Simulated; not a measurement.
# ZrF3 (quartet): relaxing a cheap start

Computed with an electronic-structure code, Gaussian basis. Level: UKS PBE0/def2-TZVP.

## 1. Where the work starts

4 atoms, charge 0, spin multiplicity 4.

Atoms are counted from 1 here; the program's logs count them from 0.

Bond lengths: Zr1–F2 1.956 Å, Zr1–F3 1.942 Å, Zr1–F4 1.940 Å. Angles: F2–Zr1–F3 118.2°, F2–Zr1–F4 118.7°, F3–Zr1–F4 123.0°.

As a file:

```
Zr   -0.01338   -0.00135   -0.00005
F     1.94290    0.01790    0.00705
F    -0.94896    1.70005   -0.00534
F    -0.92968   -1.71148   -0.00149
```

The start was built by rule and, where that kept it together, relaxed with GFN2-xTB. Sticks and bond lists go by distance. No spin-orbit coupling is included. Elements past krypton take def2 core potentials. 

## 2. The run

File in.yaml:

```yaml
crystal:
  periodic: [false, false, false]
  atoms:
    - {symbol: Zr, position_ang: [-0.013383, -0.001347, -0.000047]}
    - {symbol: F, position_ang: [1.942900, 0.017895, 0.007054]}
    - {symbol: F, position_ang: [-0.948960, 1.700053, -0.005336]}
    - {symbol: F, position_ang: [-0.929679, -1.711482, -0.001491]}
basis:
  gaussian: {orbitals: def2-TZVP}
magnetization: {spin_polarized: true, initial_magnetization: 3}
hamiltonian: {xc: pbe0}
relax: {f_tol: 0.004, max_steps: 80}
```

The run is started by

```sh
> dft run in.yaml --threads 1 --pin off --events-out ev --progress --plain --max-ram 2176MiB
```

What time and memory should one allow on 1 thread of Arm Neoverse V1, shared host?

About 9.8 min, with a peak of 0.4 GiB.
